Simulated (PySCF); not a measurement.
**B2PLYP/cc-pVTZ run of GaCl (SMILES [Cl][Ga])**

What is the energy change on altering one bond length of GaCl at B2PLYP/cc-pVTZ? 

The results are computed with PySCF 2.14.0.

4 further runs of the same task are left out: 4 set aside as unsound or not needed.

### 1 Starting point

The species is GaCl (2 atoms), meant as a singlet with charge 0. As SMILES, `[Cl][Ga]`. The coordinates come from a PBE0-D4/def2-TZVP relaxation.

Bond lengths: Cl1–Ga2 2.216 Å.

### 2 The energy at B2PLYP/cc-pVTZ

job.py reads:

```python
from pyscf import gto, dft, mp

mol = gto.M(
    atom='Cl -0.000000 0.000000 -0.023560; Ga 0.000000 -0.000000 2.192160',
    charge=0,
    max_memory=1860,
    basis='cc-pvtz',
    spin=0,
    verbose=3,
)

calc0 = dft.RKS(mol)
calc0.xc = '0.53*HF + 0.47*B88, 0.73*LYP'
calc0.grids.level = 5
calc0.conv_tol = 1e-10
calc0.kernel()
if not calc0.converged:
    calc0 = calc0.newton().run(calc0.mo_coeff, calc0.mo_occ)

pt = mp.MP2(calc0, frozen=14).run()
energy = calc0.e_tot + 0.27 * pt.e_corr
print('PT2 part  %.8f' % (0.27 * pt.e_corr))
print(f'total energy: {energy:.8f} hartree')
```

Run with:

```bash
$ OMP_NUM_THREADS=1 python job.py
```

Log:

```text
converged SCF energy = -2384.55797385854
E(RMP2) = -2384.94504859413  E_corr = -0.387074735589845
E(SCS-RMP2) = -2384.93271893015  E_corr = -0.374745071618698
PT2 part  -0.10451018
total energy: -2384.66248404 hartree
```

Run time: 7.5 s. Hardware: 1 thread of Arm Neoverse V1, shared host; peak memory 0.36 GiB.

### 3 The distorted shape at the same level

input.py reads:

```python
from pyscf import gto, dft, mp

molecule = gto.Mole()
molecule.atom = '''
Cl     0.000000     0.000000    -3.394213
Ga     0.000000     0.000000     4.142582
'''
molecule.basis = 'cc-pvtz'
molecule.unit = 'bohr'
molecule.verbose = 3
molecule.spin = 0
molecule.max_memory = 1860
molecule.build()

mf = dft.RKS(molecule, xc='0.53*HF + 0.47*B88, 0.73*LYP')
mf.grids.level = 5
mf.conv_tol = 1e-10
mf.kernel()
if not mf.converged:
    mf = mf.newton().run(mf.mo_coeff, mf.mo_occ)

pt = mp.MP2(mf, frozen=14).run()
energy = mf.e_tot + 0.27 * pt.e_corr
print('PT2 part  %.8f' % (0.27 * pt.e_corr))
print('E = %.10f Eh' % energy)
```

Run with:

```bash
$ OMP_NUM_THREADS=1 python input.py
```

Log:

```text
converged SCF energy = -2384.44913904508
E(RMP2) = -2384.82436750949  E_corr = -0.375228464411904
E(SCS-RMP2) = -2384.81760483266  E_corr = -0.368465787583009
PT2 part  -0.10131169
E = -2384.5504507305 Eh
```

It took 8.4 s on 1 thread of Arm Neoverse V1, shared host; peak memory 0.36 GiB.

### 4 Results

Level: B2PLYP/cc-pVTZ, 14 core orbitals frozen.

| quantity | value |
| --- | --- |
| first shape: total energy | -2384.66248 Eh |
| first shape: dipole moment (SCF part) | 2.46 D |
| first shape: HOMO energy (SCF part's orbitals) | -8.29 eV |
| first shape: LUMO energy (SCF part's orbitals) | -0.73 eV |
| first shape: HOMO–LUMO gap (SCF part's orbitals) | 7.56 eV |
| distorted shape: total energy | -2384.55045 Eh |
| distorted shape: dipole moment (SCF part) | 13.74 D |
| distorted shape: HOMO energy (SCF part's orbitals) | -6.50 eV |
| distorted shape: LUMO energy (SCF part's orbitals) | -2.96 eV |
| distorted shape: HOMO–LUMO gap (SCF part's orbitals) | 3.54 eV |
| energy change with the Cl1–Ga2 bond stretched from 2.216 to 3.988 Å | 3.049 eV |

With the Cl1–Ga2 bond stretched from 2.216 to 3.988 Å the energy rises by 3.05 eV (294 kJ/mol). The first shape isn't relaxed at this level, so the change isn't measured from a minimum.
